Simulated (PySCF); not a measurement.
# IrN6H18 (+3): ligand-field states, spin distribution

What do calculations give for the ligand-field states, spin distribution of IrN6H18 (+3)?

Programs: PySCF 2.14.0, with routines of our own; each step states its level. All values are computed. Atoms count from 0.

## 1. The system as given

25 atoms, charge 3, states of the metal's open shell are computed; geometry from: model start, shaken.

## 2. Optimising the geometry at PBE0-D3(BJ)/def2-SVP

Job settings and geometry (Å):

```
{"job": {"xc": "PBE0", "basis": "def2-SVP", "d3": "d3bj", "grid": 1, "maxiter": 45, "solvent": "water", "kind": "geom"}, "charge": 3, "metal": "Ir", "open_shell": "d6"}
Ir     0.000020     0.004480    -0.004110
N     -0.013360    -0.006820     2.095130
H      0.943260     0.020100     2.492950
H     -0.480490     0.823450     2.505690
H     -0.469600    -0.830060     2.499900
N      0.010430    -0.020160    -2.116860
H     -0.970880    -0.019340    -2.527960
H      0.467650     0.797090    -2.496270
H      0.473530    -0.818910    -2.538090
N      2.101920    -0.000730     0.001700
H      2.477380     0.935190    -0.014680
H      2.488200    -0.455270     0.803990
H      2.499850    -0.457910    -0.824860
N     -2.111680     0.001660     0.000960
H     -2.518710    -0.941210     0.020380
H     -2.523540     0.484070     0.817900
H     -2.509960     0.501190    -0.804670
N     -0.017990     2.111120     0.008650
H     -0.002830     2.510580     0.941360
H      0.826110     2.521910    -0.481310
H     -0.813060     2.493390    -0.469270
N     -0.017810    -2.118690    -0.002940
H      0.013480    -2.483160    -0.962210
H      0.804190    -2.490630     0.441290
H     -0.823050    -2.501800     0.490030
```

Started as:

```sh
> OMP_NUM_THREADS=1 python lf_run.py task.json out
```

This one command runs all jobs of the session in turn.

Output:

```text
step   0  E = -442.86926200  max force = 0.038554
step   1  E = -442.87509344  max force = 0.005262
step   2  E = -442.87554097  max force = 0.002868
step   3  E = -442.87564170  max force = 0.000546
step   4  E = -442.87565789  max force = 0.000700
step   5  E = -442.87566673  max force = 0.001513
step   6  E = -442.87567151  max force = 0.001250
step   7  E = -442.87567795  max force = 0.000549
step   8  E = -442.87567276  max force = 0.000341
step   9  E = -442.87566447  max force = 0.000226
step  10  E = -442.87565825  max force = 0.000152
step  11  E = -442.87566147  max force = 0.000175
step  12  E = -442.87566309  max force = 0.000190
optimisation converged
```

Wall time 16 min (1 thread of Arm Neoverse V1, shared host); peak memory 2.2 GiB.

Step by step:

```tsv
step	energy from step 0 (eV)	largest force component (eV/Å)
0	0.0000	1.9825
1	-0.1587	0.2706
2	-0.1709	0.1475
3	-0.1736	0.0281
4	-0.1740	0.0360
5	-0.1743	0.0778
6	-0.1744	0.0643
7	-0.1746	0.0282
8	-0.1744	0.0175
9	-0.1742	0.0116
10	-0.1741	0.0078
11	-0.1741	0.0090
12	-0.1742	0.0098
```

Close pairs (by a distance rule), those that changed most:

```tsv
bond	before (Å)	after (Å)	change (Å)
N5–H6	1.064	1.023	-0.040
N17–H19	1.059	1.024	-0.035
Ir0–N21	2.123	2.091	-0.032
N9–H11	1.000	1.024	+0.024
Ir0–N5	2.113	2.091	-0.022
Ir0–N13	2.112	2.091	-0.021
N17–H20	1.003	1.024	+0.020
N21–H23	1.006	1.024	+0.018
```

Where it ended (Å):

```xyz
25

Ir   -0.0064    0.0028   -0.0049
N    -0.0637    0.0376    2.0850
H     0.8606    0.0689    2.5232
H    -0.5709    0.8428    2.4628
H    -0.5282   -0.7838    2.4821
N     0.0514   -0.0325   -2.0947
H    -0.8728   -0.0585   -2.5335
H     0.5219    0.7854   -2.4920
H     0.5533   -0.8415   -2.4714
N     2.0833   -0.0635    0.0194
H     2.5258    0.8592    0.0331
H     2.4623   -0.5586    0.8314
H     2.4737   -0.5440   -0.7960
N    -2.0961    0.0681   -0.0294
H    -2.5379   -0.8550   -0.0459
H    -2.4876    0.5454    0.7873
H    -2.4758    0.5647   -0.8403
N     0.0245    2.0924   -0.0728
H     0.0505    2.5346    0.8498
H     0.8314    2.4696   -0.5776
H    -0.7961    2.4852   -0.5426
N    -0.0386   -2.0870    0.0626
H    -0.0722   -2.5294   -0.8596
H     0.7838   -2.4812    0.5278
H    -0.8430   -2.4621    0.5729
```

```tsv
at the end point	value
point group (found at 0.08 Å tolerance)	S6
rotational constants (GHz, main isotopes)	1.540, 1.539, 1.503
```

## 3. Ligand-field states: state-averaged CASSCF in water

Job settings and geometry (Å):

```
{"job": {"kind": "lf", "basis": {"metal": "x2c-TZVPall", "ligand": "x2c-SVPall"}, "nevpt": true, "solvent": "water"}, "charge": 3, "metal": "Ir", "open_shell": "d6"}
Ir     0.000000     0.000000     0.000000
N     -0.017200     2.090801    -0.017200
H      0.018392     2.511782     0.914984
H      0.770816     2.497509    -0.528922
H     -0.855179     2.476414    -0.461315
N      0.017200    -2.090801     0.017200
H     -0.018392    -2.511782    -0.914984
H      0.855179    -2.476414     0.461315
H     -0.770816    -2.497509     0.528922
N     -0.017200    -0.017200     2.090801
H      0.914984     0.018392     2.511782
H     -0.528922     0.770816     2.497509
H     -0.461315    -0.855179     2.476414
N      0.017200     0.017200    -2.090801
H     -0.914984    -0.018392    -2.511782
H      0.461315     0.855179    -2.476414
H      0.528922    -0.770816    -2.497509
N      2.090801    -0.017200    -0.017200
H      2.511782     0.914984     0.018392
H      2.497509    -0.528922     0.770816
H      2.476414    -0.461315    -0.855179
N     -2.090801     0.017200     0.017200
H     -2.511782    -0.914984    -0.018392
H     -2.476414     0.461315     0.855179
H     -2.497509     0.528922    -0.770816
```

Level: state-averaged CASSCF of the metal d shell, SC-NEVPT2 on the averaged canonical orbitals, state-interaction spin-orbit coupling.

Output:

```text
basis functions 255, electrons 134, active (6e, 5o)
stage 1: DIIS on the effective Fock matrix, level shift 0.30
cycle   1  E = -18160.2542373179  dE = -1.816e+04  max|g| = 3.160e+00
cycle   2  E = -18162.5471222687  dE = -2.293e+00  max|g| = 1.186e+00
cycle   3  E = -18161.9786243165  dE =  5.685e-01  max|g| = 6.382e-01
cycle   4  E = -18163.0907023037  dE = -1.112e+00  max|g| = 1.529e-01
cycle   5  E = -18163.1552167670  dE = -6.451e-02  max|g| = 2.533e-02
cycle   6  E = -18163.1566573672  dE = -1.441e-03  max|g| = 1.255e-02
cycle   7  E = -18163.1570487950  dE = -3.914e-04  max|g| = 4.094e-03
cycle   8  E = -18163.1571170991  dE = -6.830e-05  max|g| = 1.492e-03
cycle   9  E = -18163.1571304349  dE = -1.334e-05  max|g| = 1.052e-03
cycle  10  E = -18163.1571362401  dE = -5.805e-06  max|g| = 5.356e-04
cycle  11  E = -18163.1571375023  dE = -1.262e-06  max|g| = 3.058e-04
cycle  12  E = -18163.1571378565  dE = -3.543e-07  max|g| = 1.685e-04
cycle  13  E = -18163.1571379313  dE = -7.477e-08  max|g| = 9.153e-05
cycle  14  E = -18163.1571379456  dE = -1.434e-08  max|g| = 4.756e-05
cycle  15  E = -18163.1571379483  dE = -2.692e-09  max|g| = 2.464e-05
cycle  16  E = -18163.1571379489  dE = -5.602e-10  max|g| = 1.235e-05
cycle  17  E = -18163.1571379490  dE = -1.455e-10  max|g| = 6.074e-06
converged average energy = -18163.1571379490

 mult deg   label        CASSCF/cm-1   NEVPT2/cm-1
   1   1   1Ag                 0.0           0.0
   3   1   3Ag             30640.5       38249.4
   3   2   3Eg             30738.0       38386.3
   3   1   3Ag             35671.4       42266.0
   3   2   3Eg             35686.5       42330.1
   1   1   1Ag             35844.1       42934.3
   1   2   1Eg             35943.1       43057.8
   1   2   1Eg             45401.5       50670.4
   1   1   1Ag             45499.7       50703.3
   5   1   5Ag             53942.8       69480.0
   5   2   5Eg             54314.4       69885.3
   3   2   3Eg             67884.6       81119.7
   3   1   3Ag             68056.7       81266.6
   3   1   3Ag             68056.3       81584.9
   3   2   3Eg             68353.0       81868.7
   3   2   3Eg             73158.0       84808.4
   3   1   3Ag             73196.8       84844.2
   3   2   3Eg             72318.0       85587.4
   3   2   3Eg             72135.2       85602.0
   3   1   3Ag             72648.3       85938.3
   1   1   1Ag             74244.6       87057.4
   1   2   1Eg             74598.3       87409.3
   1   2   1Eg             76026.6       88494.9
   1   1   1Ag             77162.7       89478.8
   1   1   1Ag             81538.2       92622.5
   1   2   1Eg             81676.1       92764.2
   1   1   1Ag             81940.0       93084.5
   1   2   1Eg             82120.3       93338.1
   1   1   1Ag             82378.4       93592.4
   3   1   3Ag             85477.4       94134.1
   3   2   3Eg             85783.9       94443.7
   3   1   3Ag             86246.8       98309.0
   1   2   1Eg             90801.3      100441.5
   1   2   1Eg             94720.4      103101.6
   1   1   1Ag             95024.5      103482.5
   1   2   1Eg            103861.2      112293.3
   5   2   5Eg             93487.9      113370.3
   1   1   1Ag            110175.9      118317.9
   3   2   3Eg            107333.9      125357.1
   3   1   3Ag            110356.9      128587.2
   3   2   3Eg            110528.4      128769.3
   3   2   3Eg            111214.4      129288.3
   3   1   3Ag            111529.6      129577.2
   3   1   3Ag            112182.4      130025.6
   3   2   3Eg            114617.4      131340.0
   3   1   3Ag            116982.5      132641.0
   1   2   1Eg            117294.3      134253.7
   1   1   1Ag            117500.7      134535.5
   1   1   1Ag            117722.7      134598.6
   1   1   1Ag            119775.1      136135.2
   1   2   1Eg            120031.0      136380.6
   1   2   1Eg            124536.2      137454.4
   1   1   1Ag            126148.2      138779.7
   3   1   3Ag            126741.9      141339.3
   3   2   3Eg            127081.9      141680.9
   3   2   3Eg            127792.7      142177.7
   3   1   3Ag            127962.1      142391.0
   1   2   1Eg            133478.0      147083.0
   1   1   1Ag            133690.3      147304.5
   1   1   1Ag            134709.4      148788.2

spin-orbit levels / cm-1
      0.00  x1  1Ag 0.95 3Eg 0.03
  36093.93  x2  3Eg 0.45 3Ag 0.28 3Eg 0.15
  36933.59  x1  3Ag 0.60 3Eg 0.28 3Eg 0.06
  36949.19  x2  3Eg 0.74 3Ag 0.13 1Eg 0.04
  37552.59  x2  3Eg 0.30 3Eg 0.23 3Ag 0.19
  37631.50  x1  3Eg 0.41 3Ag 0.24 1Ag 0.19
  41847.74  x1  3Eg 0.61 3Ag 0.28 1Ag 0.05
  42418.43  x1  3Eg 0.56 3Ag 0.18 1Ag 0.13
  42450.27  x2  3Ag 0.28 3Eg 0.27 3Eg 0.23
  43767.87  x2  3Eg 0.48 3Ag 0.26 3Eg 0.17
  45032.62  x1  3Eg 0.91 3Ag 0.05
  45078.89  x2  3Eg 0.47 3Ag 0.45 3Eg 0.06
  45897.92  x1  3Ag 0.53 1Ag 0.39 3Eg 0.06
  46027.28  x1  3Eg 0.70 1Ag 0.25
  46130.52  x2  1Eg 0.64 3Eg 0.29 3Ag 0.05
  51934.68  x2  1Eg 0.93 3Eg 0.03
  51937.40  x1  1Ag 0.93
  67722.31  x1  5Eg 0.54 5Ag 0.41 3Ag 0.03
  67764.87  x2  5Eg 0.62 5Ag 0.32 3Ag 0.03
  70334.42  x2  5Ag 0.70 5Eg 0.26
  70602.54  x2  5Eg 0.80 5Ag 0.16
  70653.59  x1  5Eg 0.96
  73149.35  x1  5Eg 0.48 5Ag 0.45
  73152.27  x2  5Eg 0.55 5Ag 0.39
  73181.97  x2  5Eg 0.60 5Ag 0.32
  73243.03  x1  5Eg 0.92
  73253.53  x1  5Eg 0.84 5Ag 0.07
  78992.62  x2  3Eg 0.36 3Ag 0.17 3Eg 0.14
  80981.66  x2  3Ag 0.34 3Eg 0.33 3Eg 0.19
  81032.91  x1  3Eg 0.50 3Eg 0.26 3Ag 0.14
```

Run time: 77 s. Hardware: 1 thread of Arm Neoverse V1, shared host; peak memory 1.3 GiB.

Warnings kept with the result: strongly covalent, metal-shell active space is small for this complex.

In short:

```tsv
quantity	value
spin-orbit constant ζ	3788 cm⁻¹
```

Powder susceptibility:

```tsv
T (K)	χT (cm³ K/mol)	μ(eff)
2	0.000	0.03
5	0.000	0.04
10	0.000	0.06
20	0.001	0.08
30	0.001	0.10
50	0.002	0.13
75	0.003	0.15
100	0.004	0.18
150	0.006	0.22
200	0.008	0.25
250	0.010	0.28
300	0.012	0.31
```

Orbitals, density, ELF and potential are computed afterwards from the orbital file.

## 4. Spin distribution: unrestricted DFT, spin states

Settings changed since step 3:

```diff
@@ -1,2 +1,2 @@
-{"job": {"kind": "lf", "basis": {"metal": "x2c-TZVPall", "ligand": "x2c-SVPall"}, "nevpt": true, "solvent": "water"}, "charge": 3, "metal": "Ir", "open_shell": "d6"}
+{"job": {"kind": "spin", "xc": "TPSSh"}, "charge": 3, "metal": "Ir", "open_shell": "d6"}
 Ir     0.000000     0.000000     0.000000
```

Level: unrestricted DFT energies of the spin multiplicities at one geometry, beside CASSCF and NEVPT2 of the metal shell.

Output:

```text
multiplicity 5
final grid: 178240 points
cycle   1  E = -18170.0406238171  dE = -6.039e-02  |g| = 2.036e-01  |ddm| = 7.252e-01
cycle   2  E = -18170.0399900935  dE =  6.337e-04  |g| = 1.545e-01  |ddm| = 2.869e-01
cycle   3  E = -18170.0444747003  dE = -4.485e-03  |g| = 4.592e-02  |ddm| = 1.561e-01
cycle   4  E = -18170.0452999896  dE = -8.253e-04  |g| = 7.058e-03  |ddm| = 3.913e-02
cycle   5  E = -18170.0453179260  dE = -1.794e-05  |g| = 2.640e-03  |ddm| = 1.519e-02
cycle   6  E = -18170.0453204812  dE = -2.555e-06  |g| = 4.073e-04  |ddm| = 3.462e-03
cycle   7  E = -18170.0453205643  dE = -8.311e-08  |g| = 8.319e-05  |ddm| = 5.986e-04
converged SCF energy = -18170.0453205643
multiplicity 3
final grid: 178240 points
cycle   1  E = -18170.1785047028  dE = -6.535e-02  |g| = 2.659e-01  |ddm| = 7.945e-01
cycle   2  E = -18170.1603069277  dE =  1.820e-02  |g| = 3.354e-01  |ddm| = 3.627e-01
cycle   3  E = -18170.1870747683  dE = -2.677e-02  |g| = 8.944e-02  |ddm| = 3.145e-01
cycle   4  E = -18170.1901485062  dE = -3.074e-03  |g| = 2.007e-02  |ddm| = 1.346e-01
cycle   5  E = -18170.1904455780  dE = -2.971e-04  |g| = 5.540e-03  |ddm| = 4.653e-02
cycle   6  E = -18170.1908523921  dE = -4.068e-04  |g| = 6.375e-03  |ddm| = 1.216e-01
cycle   7  E = -18170.1908909321  dE = -3.854e-05  |g| = 6.177e-03  |ddm| = 1.071e-02
cycle   8  E = -18170.1913402169  dE = -4.493e-04  |g| = 6.020e-03  |ddm| = 1.351e-01
cycle   9  E = -18170.1919584052  dE = -6.182e-04  |g| = 3.616e-03  |ddm| = 2.158e-01
cycle  10  E = -18170.1920822345  dE = -1.238e-04  |g| = 3.154e-03  |ddm| = 4.217e-02
cycle  11  E = -18170.1922602667  dE = -1.780e-04  |g| = 2.041e-03  |ddm| = 1.280e-01
cycle  12  E = -18170.1922936328  dE = -3.337e-05  |g| = 1.774e-03  |ddm| = 4.449e-02
cycle  13  E = -18170.1922940195  dE = -3.867e-07  |g| = 1.222e-03  |ddm| = 4.262e-02
cycle  14  E = -18170.1922947864  dE = -7.669e-07  |g| = 1.734e-03  |ddm| = 2.068e-02
cycle  15  E = -18170.1923043529  dE = -9.566e-06  |g| = 7.909e-04  |ddm| = 2.424e-02
cycle  16  E = -18170.1923072928  dE = -2.940e-06  |g| = 2.871e-04  |ddm| = 1.792e-02
cycle  17  E = -18170.1923072143  dE =  7.849e-08  |g| = 1.850e-04  |ddm| = 5.553e-03
converged SCF energy = -18170.1923072143
multiplicity 1
final grid: 178240 points
cycle   1  E = -18170.3291063024  dE = -5.204e-02  |g| = 3.629e-01  |ddm| = 6.855e-01
cycle   2  E = -18170.2318606774  dE =  9.725e-02  |g| = 6.664e-01  |ddm| = 6.030e-01
cycle   3  E = -18170.3515361240  dE = -1.197e-01  |g| = 1.075e-01  |ddm| = 5.084e-01
cycle   4  E = -18170.3557252606  dE = -4.189e-03  |g| = 2.252e-02  |ddm| = 1.241e-01
cycle   5  E = -18170.3559255646  dE = -2.003e-04  |g| = 3.029e-03  |ddm| = 1.993e-02
cycle   6  E = -18170.3559293129  dE = -3.748e-06  |g| = 3.697e-04  |ddm| = 2.979e-03
cycle   7  E = -18170.3559293811  dE = -6.818e-08  |g| = 2.877e-05  |ddm| = 5.945e-04
converged SCF energy = -18170.3559293811
```

It took 6.9 min on 1 thread of Arm Neoverse V1, shared host; peak memory 1.5 GiB.

## 5. Spin distribution: unrestricted DFT, spin states

Settings changed since step 4:

```diff
@@ -1,2 +1,2 @@
-{"job": {"kind": "spin", "xc": "TPSSh"}, "charge": 3, "metal": "Ir", "open_shell": "d6"}
+{"job": {"kind": "spin", "xc": "B3LYP"}, "charge": 3, "metal": "Ir", "open_shell": "d6"}
 Ir     0.000000     0.000000     0.000000
```

Method: unrestricted DFT energies of the spin multiplicities at one geometry, beside CASSCF and NEVPT2 of the metal shell.

Output:

```text
multiplicity 5
final grid: 178240 points
cycle   1  E = -18168.5204888403  dE = -6.655e-02  |g| = 2.585e-01  |ddm| = 7.859e-01
cycle   2  E = -18168.5166034456  dE =  3.885e-03  |g| = 2.278e-01  |ddm| = 3.265e-01
cycle   3  E = -18168.5272773865  dE = -1.067e-02  |g| = 5.806e-02  |ddm| = 1.848e-01
cycle   4  E = -18168.5285374608  dE = -1.260e-03  |g| = 8.115e-03  |ddm| = 5.661e-02
cycle   5  E = -18168.5285627602  dE = -2.530e-05  |g| = 2.391e-03  |ddm| = 1.754e-02
cycle   6  E = -18168.5285653825  dE = -2.622e-06  |g| = 4.326e-04  |ddm| = 2.882e-03
cycle   7  E = -18168.5285654960  dE = -1.136e-07  |g| = 8.050e-05  |ddm| = 7.757e-04
converged SCF energy = -18168.5285654960
multiplicity 3
final grid: 178240 points
cycle   1  E = -18168.6533782924  dE = -6.824e-02  |g| = 3.235e-01  |ddm| = 8.416e-01
cycle   2  E = -18168.6272374383  dE =  2.614e-02  |g| = 4.074e-01  |ddm| = 4.261e-01
cycle   3  E = -18168.6679607701  dE = -4.072e-02  |g| = 8.830e-02  |ddm| = 3.419e-01
cycle   4  E = -18168.6708679108  dE = -2.907e-03  |g| = 2.000e-02  |ddm| = 1.301e-01
cycle   5  E = -18168.6711449320  dE = -2.770e-04  |g| = 5.118e-03  |ddm| = 4.112e-02
cycle   6  E = -18168.6714679551  dE = -3.230e-04  |g| = 4.978e-03  |ddm| = 8.084e-02
cycle   7  E = -18168.6716057625  dE = -1.378e-04  |g| = 4.783e-03  |ddm| = 3.433e-02
cycle   8  E = -18168.6721314587  dE = -5.257e-04  |g| = 5.123e-03  |ddm| = 1.362e-01
cycle   9  E = -18168.6725440634  dE = -4.126e-04  |g| = 4.479e-03  |ddm| = 1.116e-01
cycle  10  E = -18168.6729660153  dE = -4.220e-04  |g| = 4.367e-03  |ddm| = 1.121e-01
cycle  11  E = -18168.6735558855  dE = -5.899e-04  |g| = 3.364e-03  |ddm| = 2.439e-01
cycle  12  E = -18168.6736882269  dE = -1.323e-04  |g| = 2.827e-03  |ddm| = 1.023e-01
cycle  13  E = -18168.6736665955  dE =  2.163e-05  |g| = 1.551e-03  |ddm| = 5.992e-02
cycle  14  E = -18168.6737077451  dE = -4.115e-05  |g| = 2.242e-03  |ddm| = 3.056e-02
cycle  15  E = -18168.6737391734  dE = -3.143e-05  |g| = 1.374e-03  |ddm| = 3.838e-02
cycle  16  E = -18168.6737494796  dE = -1.031e-05  |g| = 1.051e-03  |ddm| = 1.768e-02
cycle  17  E = -18168.6737535036  dE = -4.024e-06  |g| = 7.475e-04  |ddm| = 1.299e-02
cycle  18  E = -18168.6737542623  dE = -7.587e-07  |g| = 3.495e-04  |ddm| = 5.307e-03
converged SCF energy = -18168.6737542623
multiplicity 1
final grid: 178240 points
cycle   1  E = -18168.7983126582  dE = -5.306e-02  |g| = 4.168e-01  |ddm| = 7.513e-01
cycle   2  E = -18168.6984161757  dE =  9.990e-02  |g| = 7.010e-01  |ddm| = 6.473e-01
cycle   3  E = -18168.8293589689  dE = -1.309e-01  |g| = 1.068e-01  |ddm| = 5.225e-01
cycle   4  E = -18168.8333333933  dE = -3.974e-03  |g| = 2.463e-02  |ddm| = 1.238e-01
cycle   5  E = -18168.8335697290  dE = -2.363e-04  |g| = 2.900e-03  |ddm| = 2.231e-02
cycle   6  E = -18168.8335731525  dE = -3.423e-06  |g| = 3.499e-04  |ddm| = 3.256e-03
cycle   7  E = -18168.8335732146  dE = -6.211e-08  |g| = 3.516e-05  |ddm| = 5.498e-04
converged SCF energy = -18168.8335732146
```

It took 4.8 min on 1 thread of Arm Neoverse V1, shared host; peak memory 1.5 GiB.

(Continued in part 2 of 2.)
